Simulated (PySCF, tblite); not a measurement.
# C5H6Cl2OSi: geometry, infrared bands and NMR shifts

Wanted: the infrared bands and NMR shifts of C5H6Cl2OSi (`CC(=O)C=C=C[SiH](Cl)Cl`), by calculation.

The runs use tblite 0.8.0 and PySCF 2.14.0, with density-fitted response routines of our own; the level of theory stands in each step. All values are computed, except where a source is named. Atoms are numbered from 0 throughout.

## (1) The molecule as given

15 atoms, charge 0, multiplicity 1; geometry from: force field or distance geometry start.

Bonds of the start (Å): C0–C1 1.48, C1–O2 1.27, C1–C3 1.46, C3–C4 1.29, C4–C5 1.31, C5–Si6 1.83, Si6–Cl7 2.10, Si6–Cl8 2.10, C0–H9 1.12, C0–H10 1.12, C0–H11 1.10, C3–H12 1.07, C5–H13 1.05, Si6–H14 1.45.

## (2) Relaxing the molecule with GFN2-xTB

The job: settings as JSON, then the geometry in Å.

```
{"job": {"kind": "relax", "xc": "GFN2-xTB", "basis": "xTB"}, "charge": 0, "multiplicity": 1}
C     -2.649900     0.318800    -0.781000
C     -1.645800    -0.648600    -0.289500
O     -1.528400    -1.809300    -0.791900
C     -0.784800    -0.215600     0.805400
C      0.332900     0.336200     0.455300
C      1.456800     0.880800     0.066900
Si     2.822400    -0.286700    -0.256700
Cl     2.844700    -1.739600     1.265200
Cl     4.626200     0.765900    -0.055800
H     -3.426200    -0.212600    -1.392700
H     -3.152900     0.848100     0.073000
H     -2.163500     1.084600    -1.411500
H     -0.968000    -0.318700     1.853200
H      1.486900     1.931000    -0.019900
H      2.745100    -0.926300    -1.553100
```

The run is started by

```bash
$ OMP_NUM_THREADS=1 python probes_run.py task.json out
```

The driver reads the jobs from task.json and runs them one after another.

Log:

```text
step      E/eV     max force
  0    -779.56915    4.905
  1    -779.74451    5.711
  2    -779.93241    0.860
  3    -779.96473    0.768
  4    -779.98337    0.911
  5    -779.99867    0.355
  6    -780.01128    0.450
  7    -780.03115    0.601
  8    -780.04291    0.375
  9    -780.05167    0.196
 10    -780.05574    0.135
 11    -780.05737    0.090
 12    -780.05815    0.077
 13    -780.05898    0.085
 14    -780.06004    0.118
 15    -780.06119    0.110
 16    -780.06219    0.094
 17    -780.06296    0.065
 18    -780.06363    0.069
 19    -780.06431    0.077
 20    -780.06508    0.101
 21    -780.06598    0.114
 22    -780.06703    0.098
 23    -780.06815    0.113
 24    -780.06930    0.121
 25    -780.07055    0.112
 26    -780.07193    0.135
 27    -780.07325    0.102
 28    -780.07428    0.067
 29    -780.07502    0.069
 30    -780.07571    0.092
 31    -780.07646    0.084
 32    -780.07719    0.065
 33    -780.07779    0.056
 34    -780.07828    0.054
 35    -780.07871    0.068
 36    -780.07909    0.059
 37    -780.07944    0.054
 38    -780.07981    0.054
 39    -780.08025    0.056
 40    -780.08072    0.055
 41    -780.08102    0.037
 42    -780.08116    0.026
 43    -780.08126    0.027
 44    -780.08141    0.039
 45    -780.08170    0.067
 46    -780.08220    0.100
 47    -780.08282    0.105
 48    -780.08330    0.086
 49    -780.08358    0.041
 50    -780.08378    0.049
 51    -780.08406    0.103
 52    -780.08452    0.115
 53    -780.08554    0.114
 54    -780.08609    0.085
 55    -780.08656    0.051
 56    -780.08693    0.041
 57    -780.08734    0.091
 58    -780.08770    0.083
 59    -780.08797    0.069
 60    -780.08819    0.038
 61    -780.08845    0.046
 62    -780.08884    0.081
 63    -780.08936    0.063
 64    -780.08991    0.072
 65    -780.09044    0.052
 66    -780.09111    0.082
 67    -780.09184    0.089
 68    -780.09286    0.085
 69    -780.09370    0.112
 70    -780.09462    0.097
 71    -780.09569    0.110
 72    -780.09734    0.137
 73    -780.09942    0.213
 74    -780.10209    0.250
 75    -780.10500    0.253
 76    -780.11030    0.214
 77    -780.11578    0.286
 78    -780.12392    0.257
 79    -780.12626    1.234
 80    -780.14134    0.489
 81    -780.15261    0.317
 82    -780.16394    0.988
 83    -780.17655    0.368
 84    -780.18712    0.347
 85    -780.19154    0.414
 86    -780.19701    0.165
 87    -780.19935    0.153
 88    -780.20120    0.129
 89    -780.20260    0.087
 90    -780.20384    0.100
 91    -780.20630    0.139
 92    -780.20978    0.181
 93    -780.21516    0.204
 94    -780.22295    0.223
 95    -780.23253    0.192
 96    -780.23894    0.289
 97    -780.24258    0.321
 98    -780.24812    0.168
 99    -780.25190    0.177
100    -780.25656    0.150
101    -780.26300    0.210
102    -780.27015    0.210
103    -780.27675    0.179
104    -780.28034    0.200
105    -780.28161    0.216
106    -780.28393    0.165
107    -780.28454    0.086
108    -780.28522    0.034
109    -780.28538    0.080
110    -780.28549    0.064
111    -780.28564    0.042
112    -780.28573    0.038
113    -780.28583    0.036
114    -780.28599    0.030
115    -780.28614    0.034
116    -780.28632    0.037
117    -780.28659    0.041
118    -780.28695    0.054
119    -780.28737    0.058
120    -780.28779    0.049
121    -780.28816    0.054
122    -780.28852    0.063
123    -780.28885    0.053
124    -780.28913    0.045
125    -780.28941    0.044
126    -780.28980    0.050
127    -780.29038    0.063
128    -780.29112    0.103
129    -780.29127    0.132
130    -780.29187    0.072
131    -780.29208    0.067
132    -780.29250    0.047
133    -780.29282    0.039
134    -780.29318    0.037
135    -780.29343    0.033
136    -780.29373    0.038
137    -780.29403    0.040
138    -780.29432    0.038
139    -780.29458    0.036
140    -780.29458    0.075
141    -780.29486    0.063
142    -780.29506    0.053
143    -780.29529    0.034
144    -780.29567    0.055
145    -780.29599    0.043
146    -780.29647    0.065
147    -780.29681    0.089
148    -780.29705    0.087
149    -780.29739    0.080
150    -780.29816    0.070
151    -780.29916    0.067
152    -780.29979    0.089
153    -780.30041    0.091
154    -780.30118    0.067
155    -780.30220    0.081
156    -780.30263    0.101
157    -780.30319    0.091
158    -780.30404    0.066
159    -780.30440    0.038
160    -780.30481    0.031
161    -780.30498    0.029
162    -780.30506    0.020
163    -780.30510    0.015
164    -780.30513    0.014
165    -780.30514    0.015
166    -780.30517    0.011
167    -780.30521    0.015
168    -780.30527    0.018
169    -780.30535    0.019
170    -780.30543    0.019
171    -780.30551    0.013
172    -780.30556    0.015
173    -780.30560    0.017
174    -780.30563    0.017
175    -780.30567    0.022
176    -780.30574    0.022
177    -780.30583    0.022
178    -780.30593    0.027
179    -780.30605    0.029
180    -780.30620    0.029
181    -780.30638    0.034
182    -780.30661    0.047
183    -780.30682    0.040
184    -780.30709    0.030
185    -780.30718    0.025
186    -780.30731    0.021
187    -780.30741    0.026
188    -780.30753    0.029
189    -780.30754    0.060
190    -780.30771    0.030
191    -780.30776    0.021
192    -780.30782    0.015
193    -780.30787    0.012
194    -780.30794    0.014
195    -780.30798    0.023
196    -780.30801    0.015
197    -780.30805    0.016
198    -780.30811    0.021
199    -780.30815    0.024
200    -780.30821    0.022
201    -780.30819    0.067
202    -780.30825    0.047
203    -780.30838    0.030
204    -780.30847    0.029
205    -780.30861    0.036
206    -780.30874    0.041
207    -780.30895    0.036
208    -780.30910    0.031
209    -780.30934    0.030
210    -780.30969    0.040
211    -780.31050    0.047
212    -780.30851    0.197
213    -780.31125    0.097
214    -780.31183    0.068
215    -780.31253    0.062
216    -780.31287    0.083
217    -780.31361    0.067
218    -780.31426    0.063
219    -780.31488    0.138
220    -780.31550    0.080
221    -780.31546    0.104
222    -780.31626    0.125
223    -780.31659    0.086
224    -780.31697    0.056
225    -780.31729    0.046
226    -780.31747    0.041
227    -780.31762    0.021
228    -780.31767    0.028
229    -780.31771    0.020
230    -780.31775    0.015
231    -780.31782    0.014
232    -780.31786    0.011
233    -780.31791    0.014
234    -780.31795    0.013
235    -780.31797    0.013
236    -780.31798    0.015
237    -780.31799    0.007
```

Step by step: (not every step is listed)

| step | energy from step 0 (eV) | largest force (eV/Å) |
| --- | --- | --- |
| 0 | 0.0000 | 4.9048 |
| 1 | -0.1754 | 5.7105 |
| 2 | -0.3633 | 0.8601 |
| 3 | -0.3956 | 0.7680 |
| 4 | -0.4142 | 0.9109 |
| 5 | -0.4295 | 0.3553 |
| 6 | -0.4421 | 0.4498 |
| 7 | -0.4620 | 0.6014 |
| 8 | -0.4738 | 0.3755 |
| 30 | -0.5066 | 0.0917 |
| 52 | -0.5154 | 0.1147 |
| 74 | -0.5329 | 0.2501 |
| 96 | -0.6698 | 0.2892 |
| 118 | -0.7178 | 0.0536 |
| 140 | -0.7254 | 0.0754 |
| 162 | -0.7359 | 0.0203 |
| 184 | -0.7379 | 0.0301 |
| 206 | -0.7396 | 0.0405 |
| 228 | -0.7485 | 0.0276 |
| 232 | -0.7487 | 0.0111 |
| 233 | -0.7488 | 0.0139 |
| 234 | -0.7488 | 0.0134 |
| 235 | -0.7488 | 0.0132 |
| 236 | -0.7488 | 0.0151 |
| 237 | -0.7488 | 0.0075 |

Close pairs (by a distance rule), those that changed most:

| bond | before (Å) | after (Å) | change (Å) |
| --- | --- | --- | --- |
| Si6–Cl7 | 2.104 | 2.014 | -0.091 |
| Si6–Cl8 | 2.098 | 2.016 | -0.082 |
| C5–Si6 | 1.826 | 1.891 | +0.066 |
| C1–O2 | 1.270 | 1.208 | -0.062 |
| C0–H10 | 1.124 | 1.087 | -0.036 |
| C0–H9 | 1.122 | 1.087 | -0.036 |
| C0–C1 | 1.478 | 1.508 | +0.029 |
| C5–H13 | 1.054 | 1.081 | +0.027 |

The end geometry stands in the next job.

## (3) Vibrational analysis with GFN2-xTB

The job: settings as JSON, then the geometry in Å.

```
{"job": {"kind": "ir", "xc": "GFN2-xTB", "basis": "xTB"}, "charge": 0, "multiplicity": 1}
C     -1.947129    -0.169644    -1.095801
C     -2.042436    -0.616740     0.341031
O     -2.999064    -1.202268     0.789170
C     -0.865956    -0.308669     1.180599
C      0.153105     0.396006     0.777915
C      1.176925     1.041092     0.316350
Si     2.631952     0.197820    -0.549255
Cl     2.127858    -1.711418    -0.943657
Cl     4.246512     0.259206     0.656172
H     -2.870319    -0.407782    -1.617102
H     -1.761178     0.900582    -1.141736
H     -1.114281    -0.678295    -1.577094
H     -0.904102    -0.700285     2.187934
H      1.227450     2.114564     0.433963
H      2.936251     0.893821    -1.791710
```

Log:

```text
mode    cm-1     km/mol
  1      11.8      0.64
  2      39.5      2.48
  3      43.8      2.72
  4      93.8      0.32
  5     101.6      3.05
  6     115.0      2.16
  7     150.3      3.78
  8     191.9      5.88
  9     255.7     13.15
 10     340.4      6.20
 11     424.8      5.37
 12     467.2     51.11
 13     498.0     21.41
 14     513.5     14.74
 15     529.7     39.88
 16     554.5     26.02
 17     621.9    178.00
 18     636.6    171.21
 19     684.8    108.47
 20     732.8    194.82
 21     837.0     15.37
 22     856.2     20.09
 23     993.7     22.91
 24     998.0     26.41
 25    1075.4      6.89
 26    1143.3    144.64
 27    1195.7    218.90
 28    1368.1     31.94
 29    1372.5      2.31
 30    1450.8     11.70
 31    1456.2      9.25
 32    1735.4    797.39
 33    2031.6    644.71
 34    2286.1    152.73
 35    3028.7     10.60
 36    3035.9      8.84
 37    3038.6      5.92
 38    3056.7      1.03
 39    3059.3     14.10
```

The strongest bands and the atoms that carry them (share of the mass-weighted mode):

| cm⁻¹ | km/mol | atoms |
| --- | --- | --- |
| 622 | 178.0 | H14 89 % |
| 637 | 171.2 | H14 81 % |
| 733 | 194.8 | C5 44 %, Si6 31 % |
| 1143 | 144.6 | H12 33 %, H13 31 %, C5 14 % |
| 1196 | 218.9 | C1 56 %, H12 22 % |
| 1735 | 797.4 | C1 61 %, O2 36 % |
| 2032 | 644.7 | C4 67 %, C5 16 %, C3 15 % |
| 2286 | 152.7 | H14 97 % |

## (4) Shielding tensors: PBE0/pcSseg-1

Settings changed since step 3:

```diff
@@ -1,2 +1,2 @@
-{"job": {"kind": "ir", "xc": "GFN2-xTB", "basis": "xTB"}, "charge": 0, "multiplicity": 1}
+{"job": {"kind": "nmr", "xc": "PBE0", "basis": "pcSseg-1"}, "charge": 0, "multiplicity": 1}
 C     -1.947129    -0.169644    -1.095801
```

With the program's defaults for keys left out, this is: GIAO PBE0/pcSseg-1 NMR shielding, non-relativistic, gas phase.

Log:

```text
coarse grid: 15112 points
cycle   1  E = -1478.2745691447  dE =  1.366e+00  |g| = 8.533e-01  |ddm| = 3.892e+00
cycle   2  E = -1477.6087872754  dE =  6.658e-01  |g| = 1.943e+00  |ddm| = 3.101e+00
cycle   3  E = -1478.4135169462  dE = -8.047e-01  |g| = 2.784e-01  |ddm| = 2.549e+00
cycle   4  E = -1478.4316129378  dE = -1.810e-02  |g| = 1.086e-01  |ddm| = 4.411e-01
cycle   5  E = -1478.4340762791  dE = -2.463e-03  |g| = 4.527e-02  |ddm| = 1.215e-01
cycle   6  E = -1478.4345061532  dE = -4.299e-04  |g| = 1.216e-02  |ddm| = 4.125e-02
cycle   7  E = -1478.4345437163  dE = -3.756e-05  |g| = 3.401e-03  |ddm| = 1.573e-02
cycle   8  E = -1478.4345460885  dE = -2.372e-06  |g| = 1.081e-03  |ddm| = 4.600e-03
final grid: 134904 points
cycle   9  E = -1478.4958714177  dE = -2.327e-05  |g| = 1.205e-02  |ddm| = 4.216e-02
cycle  10  E = -1478.4957916091  dE =  7.981e-05  |g| = 2.335e-02  |ddm| = 3.277e-02
cycle  11  E = -1478.4958991374  dE = -1.075e-04  |g| = 2.325e-03  |ddm| = 2.446e-02
cycle  12  E = -1478.4959001380  dE = -1.001e-06  |g| = 4.784e-04  |ddm| = 2.342e-03
cycle  13  E = -1478.4959001821  dE = -4.413e-08  |g| = 2.093e-04  |ddm| = 5.445e-04
cycle  14  E = -1478.4959001939  dE = -1.176e-08  |g| = 3.424e-05  |ddm| = 2.218e-04
cycle  15  E = -1478.4959001942  dE = -2.760e-10  |g| = 1.101e-05  |ddm| = 4.143e-05
converged SCF energy = -1478.4959001942

GIAO shielding tensors (ppm)
atom      isotropic    diamagn.    paramagn.     s11        s22        s33       span
  0 C      156.427     252.101     -95.674    137.273    143.851    188.157     50.885
  1 C      -12.040     251.333    -263.373   -101.852    -36.773    102.506    204.358
  2 O     -368.219     397.379    -765.598  -1016.199   -406.425    317.966   1334.165
  3 C       88.971     259.232    -170.262     18.777    115.809    132.326    113.549
  4 C      -46.048     263.988    -310.036    -71.328    -63.072     -3.744     67.585
  5 C       96.545     270.934    -174.389     18.170    114.764    156.699    138.529
  6 Si     350.171     876.874    -526.703    313.867    363.136    373.509     59.642
  7 Cl     905.420    1149.364    -243.944    789.101    922.308   1004.852    215.751
  8 Cl     874.458    1146.015    -271.557    773.105    880.464    969.806    196.701
  9 H       29.704      28.487       1.217     26.393     27.614     35.105      8.712
 10 H       29.241      31.303      -2.061     25.489     30.412     31.824      6.335
 11 H       29.331      32.109      -2.778     24.735     30.040     33.217      8.482
 12 H       25.900      31.968      -6.069     23.571     25.435     28.692      5.121
 13 H       26.163      31.018      -4.855     23.848     26.773     27.868      4.020
 14 H       25.810      26.849      -1.039     22.018     23.658     31.755      9.737
```

Run time: 43 s. Hardware: 1 thread of Arm Neoverse V1, shared host; peak memory 0.94 GiB.

Shifts follow as δ = σ(reference) − σ, with reference shieldings (ppm) from runs at the same level and on the same kind of geometry: ¹H TMS 31.72, ¹³C TMS 186.9, ²⁹Si TMS 349.2, ¹⁷O H2O 336.1, ³⁵Cl HCl 950. The references are single molecules in the gas phase, so shifts against H2O, NH3 or PH3 are not on the usual liquid scales. Atoms listed in one row are averaged.

| atoms | environment | σ (ppm) | δ (ppm) | δ scaled to CDCl3 |
| --- | --- | --- | --- | --- |
| C4 | central carbon of an allene | -46.0 | 233.0 | 225.5 |
| C1 | ketone carbonyl carbon | -12.0 | 199.0 | 192.3 |
| C3 | terminal carbon of a cumulated C=C=C unit | 89.0 | 98.0 | 93.7 |
| C5 | terminal carbon of a cumulated C=C=C unit | 96.5 | 90.4 | 86.3 |
| C0 | methyl carbon α to a carbonyl | 156.4 | 30.5 | 27.9 |
| H14 | hydrogen on a silicon bonded to C, 2 Cl | 25.81 | 5.91 | – |
| H12 | hydrogen on a terminal carbon of a cumulated C=C=C unit | 25.90 | 5.82 | 5.59 |
| H13 | hydrogen on a terminal carbon of a cumulated C=C=C unit | 26.16 | 5.55 | 5.34 |
| H9, H10, H11 | hydrogen on a methyl carbon α to a carbonyl | 29.43 | 2.29 | 2.27 |
| O2 | ketone oxygen | -368.2 | 704.3 | – |
| Si6 | silicon bonded to C, 2 Cl, H | 350.2 | -1.0 | – |
| Cl7, Cl8 | chlorine bonded to Si | 890 | 60 | – |

The scaled column applies a straight-line fit of computed shieldings to shifts measured in CDCl3, with any fitted terms for Cl, Br or S neighbours (root-mean-square error 0.16 ppm for H, 1.9 ppm for C).

The run also stored atomic charges by several schemes (e):

| atoms | Mulliken | IAO | Hirshfeld | ESP fit |
| --- | --- | --- | --- | --- |
| C0 | -0.26 | -0.48 | -0.13 | -0.49 |
| C1 | 0.17 | 0.39 | 0.16 | 0.74 |
| O2 | -0.35 | -0.41 | -0.24 | -0.52 |
| C3 | -0.21 | -0.26 | -0.07 | -0.45 |
| C4 | 0.05 | 0.10 | 0.04 | 0.08 |
| C5 | -0.45 | -0.51 | -0.16 | -0.26 |
| Si6 | 0.88 | 0.97 | 0.37 | 0.28 |
| Cl7, Cl8 | -0.27 | -0.28 | -0.10 | -0.11 |

Mayer bond orders: C0–C1 1.03, C1–O2 1.96, C1–C3 1.04, C3–C4 1.70, C4–C5 2.03, C5–Si6 0.84, Si6–Cl7 1.04, Si6–Cl8 1.04.

## (5) What came out

| quantity | value |
| --- | --- |
| strongest single infrared mode (GFN2-xTB) | 1735 cm⁻¹, 797 km/mol |
| zero-point energy (GFN2-xTB) | 58.7 kcal/mol |
| ¹³C shifts against TMS (PBE0/pcSseg-1) | 233.0, 199.0, 98.0, 90.4, 30.5 ppm |
| ¹H shifts against TMS (PBE0/pcSseg-1) | 5.91, 5.82, 5.55, 2.29 ppm |
| ¹⁷O shifts against H2O (PBE0/pcSseg-1) | 704.3 ppm |
| ²⁹Si shifts against TMS (PBE0/pcSseg-1) | -1.0 ppm |
| ³⁵Cl shifts against HCl (PBE0/pcSseg-1) | 60 ppm |

**Reading.** The optimisation took 237 steps and gained 0.749 eV; among the bonded pairs, Si6–Cl7 changed most, from 2.104 to 2.014 Å. All 39 modes are real, so the xTB geometry is a minimum. The strongest single mode, at 1735 cm⁻¹, moves mainly C1 and O2. GFN2-xTB is a fitted tight-binding method: band positions and strengths are rough. Its intensities can rank the bands wrongly. C4 (central carbon of an allene) lies farthest downfield among carbon, at 233.0 ppm; the central sp carbon of an allene is among the most deshielded carbons of hydrocarbons. At PBE0/pcSseg-1: The widest tensor belongs to O2: span 1334 ppm, with a paramagnetic part of -766 ppm.
